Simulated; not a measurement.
# YLu2F: one candidate of a structure search

The task: take a trial cell of YLu2F to zero force and stress.

Program: an electronic-structure code. Level of theory: DFT PBE, scalar-relativistic, plane waves, PAW. These are calculated values, not measurements.

## 1. The starting structure

Symmetry: P-6m2, No. 187, hexagonal system. Conventional cell: a = 4.492 Å, b = 4.492 Å, c = 5.249 Å, α = 90.00°, β = 90.00°, γ = 120.00°. Around Y (site symmetry -6m2) lie 3 F at 2.59 Å and 2 Lu at 2.62 Å. Lu (site symmetry -6m2) has 3 Lu at 2.59 Å and 2 Y at 2.62 Å in its first shell of neighbours. Around Lu (site symmetry -6m2) lie 3 Lu at 2.59 Å and 2 F at 2.62 Å. Around F (site symmetry -6m2) lie 3 Y at 2.59 Å and 2 Lu at 2.62 Å.

Coordinates:

```xyz
4
Lattice="4.4922 0.0000 0.0000 -2.2461 3.8903 0.0000 0.0000 0.0000 5.2493" Properties=species:S:1:pos:R:3 pbc="T T T"
Y     2.2461    1.2968    2.6246
Lu    2.2461    1.2968    0.0000
Lu    0.0000    0.0000    0.0000
F     0.0000    0.0000    2.6246
```

Recipe of the guess: random cell by space group and Wyckoff sites (P-6m2, No. 187). Its size is a rough estimate.

## 2. Probe: one point on a coarse mesh

The input, input.yaml:

```yaml
crystal:
  lattice:
    - [4.49215033, 0.0, 0.0]
    - [-2.24607516, 3.8903163, 0.0]
    - [0.0, 0.0, 5.24928355]
  atoms:
    - { symbol: "Y", position: [0.66666667, 0.33333333, 0.5] }
    - { symbol: Lu, position: [0.66666667, 0.33333333, 0.0] }
    - { symbol: Lu, position: [0.0, 0.0, 0.0] }
    - { symbol: F, position: [0.0, 0.0, 0.5] }
basis:
  ecutwfc: 420
kpoints:
  mp_grid: { grid: [6, 6, 4] }
hamiltonian:
  xc: pbe
scf:
  occupations: { method: gaussian, width: 0.1 }
  lower_state_search: "off"
output:
  forces: true
  stress: true
  eigenvalues: true
```

Launch:

```
> dft run input.yaml --threads 1 --pin off --max-ram 2560MiB --backend cpu --events-out ev --progress --plain --runs-dir out
```

Standard output, shortened:

```text
Warning: RAYON_NUM_THREADS=1 ignored (pool sized by the plan → 1); use --threads N
[...]
Pseudopotentials: kind: paw
Pseudopotential: Y, paw, valence charge 11, recommended cutoff 420 eV (normal), Y.paw
Pseudopotential: Lu, paw, valence charge 25, recommended cutoff 420 eV (normal), Lu.paw
Pseudopotential: F, paw, valence charge 7, recommended cutoff 420 eV (normal), F.paw
Functional definition: PBE
[...]
Crystal: 4 atoms, lattice volume = 91.736 Å³
Basis set: ecut = 420 eV, 1835 PW (Γ), exchange–correlation on 64×64×72 points (8 copies of the dense FFT grid, shifted against one another)
Bands: 41, of which v1, the nominal top of the filled ones, is band 34 counted from 1 (33 counted from 0)
Symmetry: 12 space group operations
[...]
SCF converged after 9 iterations
Free energy (F): -34117.613676 eV
[...]
E sigma→0 (E₀):  -34117.606770 eV
Entropy (-TS):   -0.013811 eV (-3.453 meV/atom)
Fermi energy:    12.737638 eV
[...]
--- Forces (eV/Å), atoms counted from 1 ---
  atom   1  Y     -0.00000000     0.00000000    -0.00000000
  atom   2  Lu     0.00000000    -0.00000000     0.00000000
  atom   3  Lu     0.00000000     0.00000000    -0.00000000
  atom   4  F      0.00000000    -0.00000000     0.00000000
[...]
--- Stress (GPa, compression-positive) ---
       10.406466       0.000000      -0.000000
       -0.000000      10.406466      -0.000000
       -0.000000      -0.000000      13.035751
  P = ⅓ Tr σ = 11.2829 GPa (112.829 kbar)
--- Band table (eV; the first three rows and the last of 21) ---
[...]
```

It took 13 s on 1 thread of Arm Neoverse V1, shared host; peak memory 0.35 GiB.

From the probe: pressure 11.3 GPa, largest force 0.00 eV/Å, gap on this mesh none (metal). A cheap, loose relaxation comes first.

## 3. Rough relaxation on the coarse mesh

Changes to input.yaml since step 2:

```diff
@@ -23 +23,6 @@
   eigenvalues: true
+relax:
+  adjacent_minimum: "off"
+  f_tol: 0.04
+  max_steps: 70
+  cell: { stress_tol: 0.4 }
```

Launch:

```
> dft run input.yaml --threads 1 --pin off --max-ram 2560MiB --backend cpu --events-out ev --progress --plain --runs-dir out
```

Standard output:

```text
Warning: RAYON_NUM_THREADS=1 ignored (pool sized by the plan → 1); use --threads N
Engine: dft, aarch64-unknown-linux-gnu
Pseudopotentials: kind: paw
Pseudopotential: Y, paw, valence charge 11, recommended cutoff 420 eV (normal), Y.paw
Pseudopotential: Lu, paw, valence charge 25, recommended cutoff 420 eV (normal), Lu.paw
Pseudopotential: F, paw, valence charge 7, recommended cutoff 420 eV (normal), F.paw
Functional definition: PBE
  parameter kappa = 0.804
  parameter beta = 0.06672455060314922
  exchange = pbe_x(kappa = kappa, mu = beta*pi^2/3)
  correlation = pbe_c(beta = beta)
Crystal: 4 atoms, lattice volume = 91.736 Å³
Basis set: ecut = 420 eV, 1835 PW (Γ), exchange–correlation on 64×64×72 points (8 copies of the dense FFT grid, shifted against one another)
Bands: 41, of which v1, the nominal top of the filled ones, is band 34 counted from 1 (33 counted from 0)
Symmetry: 12 space group operations
Space group: P-6m2 (ITA 187), of the structure as read, at distance tolerance 4.5e-5 Å
k-points: 21 of 144 (time reversal used)
Non-local potential: Y, projectors of the file, l = 0: 3, l = 1: 2, l = 2: 2, l = 3: 1
Non-local potential: Lu, projectors of the file, l = 0: 3, l = 1: 2, l = 2: 2, l = 3: 3
Non-local potential: F, projectors of the file, l = 0: 2, l = 1: 2, l = 2: 1
PAW form: soft (Blöchl's): semilocal exchange-correlation on the pseudo side does not see the compensation charge
PAW one-centre angular grid: Y, 590 points (default); XC on 64 Gauss nodes
PAW one-centre angular grid: Lu, 590 points (default); XC on 64 Gauss nodes
PAW one-centre angular grid: F, 110 points (default); XC on 64 Gauss nodes
Initial density: superposition of atomic densities (neutral atoms: chi_scale 0, normalization atom), corrected by the library's trained network
Initial wavefunctions: pseudopotential atomic-orbital guess
Functional: x = pbe(κ = 0.804, μ = 0.2195149727645171), c = pbe(β = 0.06672455060314922)
SCF iter   1: F=—  HF=-34117.620857 eV  |F-HF|=—  |Δ(HF+E_count)|=         —  Δρ=5.97e-3  dr2=2.99e-2  ethr=1.77e-3  ⟨swp⟩=6.4  Hψ=3979  notcnv=0
preconditioner: auto → LDOS  [metal: Δε(μ)=0.061 eV  Ē_g=13.165 eV  σ=0.100 eV  W_gap=0.32  n_scr=22 (ndim 8)  ℏωp=30.5 eV  f_vac=0.060  D(μ)=2.88/eV (n_scr^D=20)  β→1.0]
SCF iter   2: F=—  HF=-34117.619190 eV  |F-HF|=—  |Δ(HF+E_count)|=   1.67e-3  Δρ=3.23e-3  dr2=9.60e-3  ethr=4.39e-5  ⟨swp⟩=3.4  Hψ=2575  notcnv=0  defer=33
SCF iter   3: F=—  HF=-34117.618185 eV  |F-HF|=—  |Δ(HF+E_count)|=   1.01e-3  Δρ=2.93e-3  dr2=5.17e-3  ethr=1.41e-5  ⟨swp⟩=3.0  Hψ=2143  notcnv=0  defer=33
SCF iter   4: F=—  HF=-34117.614121 eV  |F-HF|=—  |Δ(HF+E_count)|=   4.06e-3  Δρ=1.01e-3  dr2=6.15e-4  ethr=7.60e-6  ⟨swp⟩=3.0  Hψ=2020  notcnv=0  defer=18
SCF iter   5: F=—  HF=-34117.613698 eV  |F-HF|=—  |Δ(HF+E_count)|=   4.23e-4  Δρ=3.60e-4  dr2=9.12e-5  ethr=9.04e-7  ⟨swp⟩=3.0  Hψ=1941  notcnv=0  defer=18
SCF iter   6: F=—  HF=-34117.613637 eV  |F-HF|=—  |Δ(HF+E_count)|=   6.15e-5  Δρ=9.36e-5  dr2=9.67e-6  ethr=1.34e-7  ⟨swp⟩=3.0  Hψ=1881  notcnv=0  defer=18
SCF iter   7: F=—  HF=-34117.613676 eV  |F-HF|=—  |Δ(HF+E_count)|=   3.90e-5  Δρ=4.61e-5  dr2=2.09e-6  ethr=1.42e-8  ⟨swp⟩=2.7  Hψ=1643  notcnv=0  defer=18
SCF iter   8: F=—  HF=-34117.613676 eV  |F-HF|=—  |Δ(HF+E_count)|=   8.12e-8  Δρ=1.34e-5  dr2=1.51e-7  ethr=3.08e-9  ⟨swp⟩=2.1  Hψ=1341  notcnv=0  defer=18
SCF iter   9: F=-34117.613676 eV  HF=-34117.613676 eV  |F-HF|=4.10e-9  |Δ(HF+E_count)|=   2.03e-8  Δρ=4.45e-6  dr2=1.57e-8  ethr=1.47e-10  ⟨swp⟩=12.9  Hψ=5524  notcnv=0
SCF 1 converged in 9 iterations: F = -34117.613676 eV  dr2 = 1.57e-8
relax step   1: F+E_penalty+E_count = -34117.61367576 eV  Δ(F+E_penalty+E_count) = +0.000e0 eV  max|allowed force component| = 3.007e-17 eV/Å  Δτ_max = 0.0000 Å  P = +11.283 GPa  Ω = 91.736 Å³  (9 SCF iters, dr2 threshold 1.00e-7 eV, accepted)
Crystal: 4 atoms, lattice volume = 104.304 Å³
Basis set: ecut = 420 eV, 2053 PW (Γ), exchange–correlation on 64×64×72 points (8 copies of the dense FFT grid, shifted against one another)
Initial density: handed on by an earlier stage of this run
Initial wavefunctions: those handed on with the density
iter 1 solved again at ethr=2.87e-3 eV; its pass at ethr=3.10e-3 eV (dr2=1.95e0 eV) is discarded
SCF iter   1: F=—  HF=-34118.677159 eV  |F-HF|=—  |Δ(HF+E_count)|=         —  Δρ=2.76e-2  dr2=1.95e0  ethr=2.87e-3  ⟨swp⟩=1.3  Hψ=6334  notcnv=0
preconditioner: auto → LDOS  [insulator: Δε(μ)=0.123 eV  Ē_g=12.953 eV  σ=0.100 eV  W_gap=0.59  n_scr=22 (ndim 8)  ℏωp=28.6 eV  f_vac=0.087  D(μ)=2.51/eV (n_scr^D=20)  ε∞_Penn≈5.9  β→1.0]
SCF iter   2: F=—  HF=-34118.337606 eV  |F-HF|=—  |Δ(HF+E_count)|=   3.40e-1  Δρ=3.07e-2  dr2=7.36e-1  ethr=2.87e-3  ⟨swp⟩=4.6  Hψ=2117  notcnv=0  defer=8
SCF iter   3: F=—  HF=-34118.190443 eV  |F-HF|=—  |Δ(HF+E_count)|=   1.47e-1  Δρ=7.89e-3  dr2=4.94e-2  ethr=1.08e-3  ⟨swp⟩=3.8  Hψ=2324  notcnv=0  defer=40
SCF iter   4: F=—  HF=-34118.183398 eV  |F-HF|=—  |Δ(HF+E_count)|=   7.04e-3  Δρ=3.12e-3  dr2=1.49e-2  ethr=7.27e-5  ⟨swp⟩=3.2  Hψ=2367  notcnv=0  defer=41
SCF iter   5: F=—  HF=-34118.178238 eV  |F-HF|=—  |Δ(HF+E_count)|=   5.16e-3  Δρ=1.44e-3  dr2=2.15e-3  ethr=2.19e-5  ⟨swp⟩=3.0  Hψ=2095  notcnv=0  defer=41
SCF iter   6: F=—  HF=-34118.177977 eV  |F-HF|=—  |Δ(HF+E_count)|=   2.61e-4  Δρ=6.27e-4  dr2=6.42e-4  ethr=3.17e-6  ⟨swp⟩=3.5  Hψ=2356  notcnv=0  defer=41
SCF iter   7: F=—  HF=-34118.178010 eV  |F-HF|=—  |Δ(HF+E_count)|=   3.23e-5  Δρ=3.88e-4  dr2=1.29e-4  ethr=9.44e-7  ⟨swp⟩=3.4  Hψ=2112  notcnv=0  defer=41
SCF iter   8: F=—  HF=-34118.178121 eV  |F-HF|=—  |Δ(HF+E_count)|=   1.11e-4  Δρ=1.56e-4  dr2=2.53e-5  ethr=1.90e-7  ⟨swp⟩=3.0  Hψ=2198  notcnv=0  defer=41
SCF iter   9: F=—  HF=-34118.178121 eV  |F-HF|=—  |Δ(HF+E_count)|=   1.79e-7  Δρ=5.50e-5  dr2=3.43e-6  ethr=3.72e-8  ⟨swp⟩=3.5  Hψ=2134  notcnv=0  defer=41
SCF iter  10: F=-34118.178122 eV  HF=-34118.178122 eV  |F-HF|=6.86e-8  |Δ(HF+E_count)|=   1.16e-6  Δρ=1.53e-5  dr2=2.95e-7  ethr=5.88e-10  ⟨swp⟩=14.4  Hψ=7539  notcnv=0
SCF 2 converged in 10 iterations: F = -34118.178122 eV  dr2 = 2.95e-7
relax step   2: F+E_penalty+E_count = -34118.17812230 eV  Δ(F+E_penalty+E_count) = -5.644e-1 eV  max|allowed force component| = 9.483e-17 eV/Å  Δτ_max = 0.0000 Å  P = +4.139 GPa  Ω = 104.304 Å³  energy of the carried Pulay correction = -1.217e-2 eV  (10 SCF iters, dr2 threshold 4.00e-7 eV, accepted)
Crystal: 4 atoms, lattice volume = 113.350 Å³
Basis set: ecut = 420 eV, 2227 PW (Γ), exchange–correlation on 64×64×72 points (8 copies of the dense FFT grid, shifted against one another)
iter 1 solved again at ethr=1.16e-3 eV; its pass at ethr=3.10e-3 eV (dr2=7.90e-1 eV) is discarded
SCF iter   1: F=—  HF=-34118.507194 eV  |F-HF|=—  |Δ(HF+E_count)|=         —  Δρ=1.71e-2  dr2=7.93e-1  ethr=1.16e-3  ⟨swp⟩=1.5  Hψ=6204  notcnv=0
preconditioner: auto → LDOS  [metal: Δε(μ)=0.032 eV  Ē_g=12.804 eV  σ=0.100 eV  W_gap=0.18  n_scr=22 (ndim 8)  ℏωp=27.5 eV  f_vac=0.091  D(μ)=5.22/eV (n_scr^D=52)  β→1.0]
SCF iter   2: F=—  HF=-34118.340852 eV  |F-HF|=—  |Δ(HF+E_count)|=   1.66e-1  Δρ=1.25e-2  dr2=1.21e-1  ethr=1.16e-3  ⟨swp⟩=4.1  Hψ=1988  notcnv=0
SCF iter   3: F=—  HF=-34118.339757 eV  |F-HF|=—  |Δ(HF+E_count)|=   1.10e-3  Δρ=6.86e-3  dr2=3.67e-2  ethr=1.78e-4  ⟨swp⟩=3.1  Hψ=2461  notcnv=0  defer=42
SCF iter   4: F=—  HF=-34118.318126 eV  |F-HF|=—  |Δ(HF+E_count)|=   2.16e-2  Δρ=4.02e-3  dr2=2.03e-2  ethr=5.40e-5  ⟨swp⟩=3.0  Hψ=2322  notcnv=0  defer=42
SCF iter   5: F=—  HF=-34118.315074 eV  |F-HF|=—  |Δ(HF+E_count)|=   3.05e-3  Δρ=1.63e-3  dr2=6.55e-3  ethr=2.99e-5  ⟨swp⟩=2.0  Hψ=1577  notcnv=0  defer=39
SCF iter   6: F=—  HF=-34118.314904 eV  |F-HF|=—  |Δ(HF+E_count)|=   1.70e-4  Δρ=9.09e-4  dr2=1.64e-3  ethr=9.63e-6  ⟨swp⟩=2.5  Hψ=1597  notcnv=0  defer=39
SCF iter   7: F=—  HF=-34118.314352 eV  |F-HF|=—  |Δ(HF+E_count)|=   5.51e-4  Δρ=5.36e-4  dr2=3.39e-4  ethr=2.42e-6  ⟨swp⟩=3.1  Hψ=2069  notcnv=0  defer=39
SCF iter   8: F=—  HF=-34118.314600 eV  |F-HF|=—  |Δ(HF+E_count)|=   2.48e-4  Δρ=2.34e-4  dr2=1.09e-4  ethr=4.98e-7  ⟨swp⟩=3.5  Hψ=2186  notcnv=0  defer=39
SCF iter   9: F=—  HF=-34118.314600 eV  |F-HF|=—  |Δ(HF+E_count)|=   4.89e-8  Δρ=7.60e-5  dr2=9.29e-6  ethr=1.60e-7  ⟨swp⟩=3.0  Hψ=1590  notcnv=0  defer=39
SCF iter  10: F=—  HF=-34118.314601 eV  |F-HF|=—  |Δ(HF+E_count)|=   9.87e-7  Δρ=1.90e-5  dr2=6.48e-7  ethr=1.37e-8  ⟨swp⟩=3.2  Hψ=2089  notcnv=0  defer=39
SCF iter  11: F=-34118.314601 eV  HF=-34118.314601 eV  |F-HF|=1.03e-7  |Δ(HF+E_count)|=   1.08e-7  Δρ=6.74e-6  dr2=1.33e-7  ethr=5.88e-10  ⟨swp⟩=14.0  Hψ=5421  notcnv=0
SCF 3 converged in 11 iterations: F = -34118.314601 eV  dr2 = 1.33e-7
relax step   3: F+E_penalty+E_count = -34118.31460089 eV  Δ(F+E_penalty+E_count) = -1.365e-1 eV  max|allowed force component| = 7.170e-17 eV/Å  Δτ_max = 0.0000 Å  P = +1.130 GPa  Ω = 113.350 Å³  energy of the carried Pulay correction = -2.002e-2 eV  (11 SCF iters, dr2 threshold 4.00e-7 eV, accepted)
[... 15 lines left out ...]
relax step   4: F+E_penalty+E_count = -34118.32908071 eV  Δ(F+E_penalty+E_count) = -1.448e-2 eV  max|allowed force component| = 9.599e-17 eV/Å  Δτ_max = 0.0000 Å  P = +0.133 GPa  Ω = 117.234 Å³  energy of the carried Pulay correction = -2.318e-2 eV  (10 SCF iters, dr2 threshold 4.00e-7 eV, accepted)
[... 13 lines left out ...]
relax step   5: F+E_penalty+E_count = -34118.32954699 eV  Δ(F+E_penalty+E_count) = -4.663e-4 eV  max|allowed force component| = 8.442e-17 eV/Å  Δτ_max = 0.0000 Å  P = -0.037 GPa  Ω = 117.931 Å³  energy of the carried Pulay correction = -2.373e-2 eV  (8 SCF iters, dr2 threshold 4.00e-7 eV, accepted)
[... 15 lines left out ...]
relax step   6: F+E_penalty+E_count = -34118.43188033 eV  Δ(F+E_penalty+E_count) = -1.023e-1 eV  max|allowed force component| = 9.021e-17 eV/Å  Δτ_max = 0.0000 Å  P = +1.124 GPa  Ω = 117.931 Å³  stress off target by 1.37e0 GPa  SCF on the basis re-selected at this cell (its energy is not comparable with the rows above)  (10 SCF iters)
[... 16 lines left out ...]
relax step   7: F+E_penalty+E_count = -34118.44909219 eV  Δ(F+E_penalty+E_count) = -1.721e-2 eV  max|allowed force component| = 1.365e-16 eV/Å  Δτ_max = 0.0000 Å  P = +0.142 GPa  Ω = 123.371 Å³  energy of the carried Pulay correction = -5.208e-3 eV  (10 SCF iters, dr2 threshold 4.00e-7 eV, accepted)
iter 1 solved again at ethr=3.59e-7 eV; its pass at ethr=3.10e-3 eV (dr2=2.44e-4 eV) is discarded
SCF iter   1: F=—  HF=-34118.454356 eV  |F-HF|=—  |Δ(HF+E_count)|=         —  Δρ=2.57e-4  dr2=1.12e-5  ethr=3.59e-7  ⟨swp⟩=4.3  Hψ=6717  notcnv=0
preconditioner: auto → LDOS  [metal: Δε(μ)=0.025 eV  Ē_g=8.872 eV  σ=0.100 eV  W_gap=0.14  n_scr=22 (ndim 8)  ℏωp=23.6 eV  f_vac=0.089  D(μ)=4.20/eV (n_scr^D=22)  β→1.0]
SCF iter   2: F=—  HF=-34118.454570 eV  |F-HF|=—  |Δ(HF+E_count)|=   2.14e-4  Δρ=1.58e-4  dr2=1.77e-5  ethr=1.65e-8  ⟨swp⟩=3.1  Hψ=1888  notcnv=0
SCF iter   3: F=—  HF=-34118.454566 eV  |F-HF|=—  |Δ(HF+E_count)|=   4.31e-6  Δρ=5.17e-5  dr2=2.48e-6  ethr=1.65e-8  ⟨swp⟩=3.0  Hψ=1775  notcnv=0
SCF iter   4: F=—  HF=-34118.454563 eV  |F-HF|=—  |Δ(HF+E_count)|=   2.77e-6  Δρ=1.99e-5  dr2=2.58e-7  ethr=3.65e-9  ⟨swp⟩=3.0  Hψ=2024  notcnv=0
SCF iter   5: F=—  HF=-34118.454563 eV  |F-HF|=—  |Δ(HF+E_count)|=   7.12e-8  Δρ=4.94e-6  dr2=1.52e-8  ethr=3.79e-10  ⟨swp⟩=2.0  Hψ=1338  notcnv=0
SCF iter   6: F=—  HF=-34118.454563 eV  |F-HF|=—  |Δ(HF+E_count)|=  2.69e-10  Δρ=1.48e-6  dr2=2.00e-9  ethr=3.76e-12  ⟨swp⟩=6.5  Hψ=5745  notcnv=0
SCF iter   7: F=-34118.454563 eV  HF=-34118.454563 eV  |F-HF|=3.57e-10  |Δ(HF+E_count)|=  4.73e-10  Δρ=5.71e-7  dr2=6.46e-10  ethr=2.93e-12  ⟨swp⟩=6.0  Hψ=4066  notcnv=0
SCF 8 converged in 7 iterations: F = -34118.454563 eV  dr2 = 6.46e-10
relax step   8: F+E_penalty+E_count = -34118.45456270 eV  Δ(F+E_penalty+E_count) = -5.471e-3 eV  max|allowed force component| = 1.399e-16 eV/Å  Δτ_max = 0.0000 Å  P = +0.159 GPa  Ω = 123.371 Å³  stress off target by 1.82e-1 GPa  SCF on the basis re-selected at this cell (its energy is not comparable with the rows above)  (7 SCF iters)
basis re-selected at this cell: Δ(F+E_penalty+E_count) = -5.471e-3 eV, ΔP = +0.017 GPa vs the last step (what re-selecting the basis moved, of the pressure what is left beyond the Pulay correction that the steps carried, after the strain that the cell walked since its last selection, with what the two solves' SCF thresholds leave and, on support functions, any second-order correction that the steps lacked; it is no measure of the basis error at this ecutwfc). This SCF's stress stands 1.82e-1 GPa from its target on what of the cell is left free (relax.cell.stress_tol is 4.00e-1 GPa) and its largest allowed force component is 1.40e-16 eV/Å (relax.f_tol is 4.00e-2 eV/Å): within both
SCF converged after 7 iterations
Free energy (F): -34118.454563 eV
Harris-Foulkes:  -34118.454563 eV  (|F-HF|=3.57e-10)
Internal energy: -34118.433570 eV  (E = F + TS)
E sigma→0 (E₀):  -34118.444067 eV
Entropy (-TS):   -0.020992 eV (-5.248 meV/atom)
Fermi energy:    8.676783 eV
--- Per-component energies (eV) ---
  E_band       = -416.117972
  E_kinetic    = 1348.932863
  E_local      = -18293.095098  (includes V_loc(G=0)·N_el)
  E_nonlocal   = 1280.461975
  E_hartree    = 7741.157148
  E_xc         = -687.445624
  E_vxc        = -815.243666  (∫ρ·V_xc dr)
  E_paw        = -17776.447241  (= ΣΔE_a)
  E_vpaw       = 580.507111  (= ΣTr[D̂ρ^β])
  E_aug_tail   = 0.002133  (compensation charges beyond the density's cutoff)
  E_ewald      = -7731.999727
  E_smearing   = -0.020992  (= −TS)
  E_closure    = -0.000000  (closes the sum)
  Σ components = -34118.454563   (vs F -34118.454563, Δ=0.00e0)
--- Forces (eV/Å), atoms counted from 1 ---
  atom   1  Y     -0.00000000     0.00000000     0.00000000
  atom   2  Lu     0.00000000    -0.00000000    -0.00000000
  atom   3  Lu    -0.00000000     0.00000000     0.00000000
  atom   4  F      0.00000000    -0.00000000    -0.00000000
  max |Σ_I F_I| component: 7.86e-17 eV/Å
--- Stress (GPa, compression-positive) ---
        0.182288      -0.000000       0.000000
       -0.000000       0.182288       0.000000
        0.000000       0.000000       0.113105
  P = ⅓ Tr σ = 0.1592 GPa (1.592 kbar)
--- Band table (eV; the first three rows and the last of 21) ---
  k-point 0: bands = ["-47.9639", "-47.1863", "-34.7898", "-18.9301", "-18.9301", "-18.6586", "-18.0116", "-17.7583", "-17.7583", "-14.8579", "-14.7955", "-14.7955", "-14.5440", "3.2059", "3.2070", "3.2252", "3.2252", "3.2319", "3.2692", "3.2692", "3.3901", "3.3901", "3.5150", "3.9161", "3.9364", "3.9364", "3.9382", "3.9382", "3.9395", "3.9396", "4.4592", "8.1055", "8.4930", "8.4930", "9.3916", "9.9086", "9.9086", "10.5255", "10.8003", "10.8003", "11.6354"]
  k-point 1: bands = ["-47.9639", "-47.1863", "-34.7905", "-18.9299", "-18.9299", "-18.6588", "-17.9679", "-17.7579", "-17.7579", "-14.8508", "-14.7969", "-14.7969", "-14.6200", "3.1470", "3.2186", "3.2319", "3.2426", "3.2426", "3.2699", "3.2699", "3.3519", "3.3607", "3.3607", "3.9234", "3.9274", "3.9324", "3.9324", "3.9396", "3.9408", "3.9408", "4.8992", "8.0502", "8.8232", "8.8232", "9.2215", "9.9797", "9.9797", "10.5627", "10.5627", "10.8709", "11.3425"]
  k-point 2: bands = ["-47.9639", "-47.1863", "-34.7912", "-18.9297", "-18.9297", "-18.6593", "-17.9219", "-17.7574", "-17.7574", "-14.8436", "-14.7984", "-14.7984", "-14.6978", "3.0616", "3.2215", "3.2319", "3.2681", "3.2681", "3.2818", "3.2818", "3.2836", "3.3119", "3.3119", "3.9171", "3.9253", "3.9288", "3.9288", "3.9396", "3.9429", "3.9429", "5.3704", "7.5832", "9.5282", "9.5282", "9.6805", "9.6805", "10.2775", "10.3928", "10.4813", "10.4813", "10.9849"]
  k-point 20: bands = ["-47.9548", "-47.1966", "-34.7906", "-19.0338", "-18.6854", "-18.6341", "-18.0243", "-17.9498", "-17.6359", "-15.1536", "-14.8077", "-14.6956", "-14.4767", "3.1670", "3.2264", "3.2434", "3.2480", "3.2703", "3.2780", "3.2821", "3.2823", "3.2823", "3.3793", "3.8965", "3.9144", "3.9281", "3.9304", "3.9318", "3.9487", "3.9495", "7.6538", "7.8469", "8.0524", "8.2778", "8.8608", "9.3140", "9.5748", "10.3633", "10.4645", "10.7923", "11.2589"]
--- Relaxed structure (6 steps of the walk, 6 accepted, 2 SCFs on fresh bases) ---
  F+E_penalty+E_count = -34118.45456270 eV   max|allowed force component| = 1.399e-16 eV/Å   (the final SCF, on the basis selected at the relaxed cell)
  cell:  # Å, volume = 123.3710 Å³
    - [4.913586501486262, -3.157575151330754e-9, -1.8109257202376842e-17]
    - [-2.456793248008591, 4.255290735558195, 9.054628591110148e-18]
    - [-2.1161497054502874e-17, 5.368197854775301e-33, 5.900450988354583]
  atoms:
    - { symbol: Y, position: [0.6666666666666665, 0.3333333333333333, 0.5000000000000001] }
    - { symbol: Lu, position: [0.6666666666666665, 0.3333333333333333, 3.851859888774472e-34] }
    - { symbol: Lu, position: [-9.251858607474689e-18, -1.8503717008154228e-17, 1.3452775149515149e-34] }
    - { symbol: F, position: [-9.25185860747469e-18, -1.850371700815423e-17, 0.5000000000000001] }
```

Run time: 2.4 min. Hardware: 1 thread of Arm Neoverse V1, shared host; peak memory 0.41 GiB.

The steps of the relaxation:

| step | energy from step 1 (eV/cell) | largest force component (eV/Å) | pressure (GPa) | volume (Å³) |
| --- | --- | --- | --- | --- |
| 1 | 0.0000 | 0.0000 | 11.28 | 91.74 |
| 2 | -0.5644 | 0.0000 | 4.14 | 104.30 |
| 3 | -0.7009 | 0.0000 | 1.13 | 113.35 |
| 4 | -0.7154 | 0.0000 | 0.13 | 117.23 |
| 5 | -0.7159 | 0.0000 | -0.04 | 117.93 |
| 6 | -0.8182 | 0.0000 | 1.12 | 117.93 |
| 7 | -0.8354 | 0.0000 | 0.14 | 123.37 |
| 8 | -0.8409 | 0.0000 | 0.16 | 123.37 |

Step 1 is the start. Steps 6, 8 each repeat the geometry before them on a plane-wave basis chosen anew, so the energy can jump there without any move.

|  | before | after | change |
| --- | --- | --- | --- |
| a (Å) | 4.492 | 4.914 | +9.4 % |
| b (Å) | 4.492 | 4.914 | +9.4 % |
| c (Å) | 5.249 | 5.900 | +12.4 % |
| volume (Å³/atom) | 22.93 | 30.84 | +34.5 % |
| shortest distance (Å) | 2.594 | 2.837 | +9.4 % |
| space group (0.01 Å) | P-6m2 | P-6m2 | same |

The run keeps the 12 symmetry operations of the start, so it could not have lowered the symmetry.

(Part 1 of 2 ends here.)
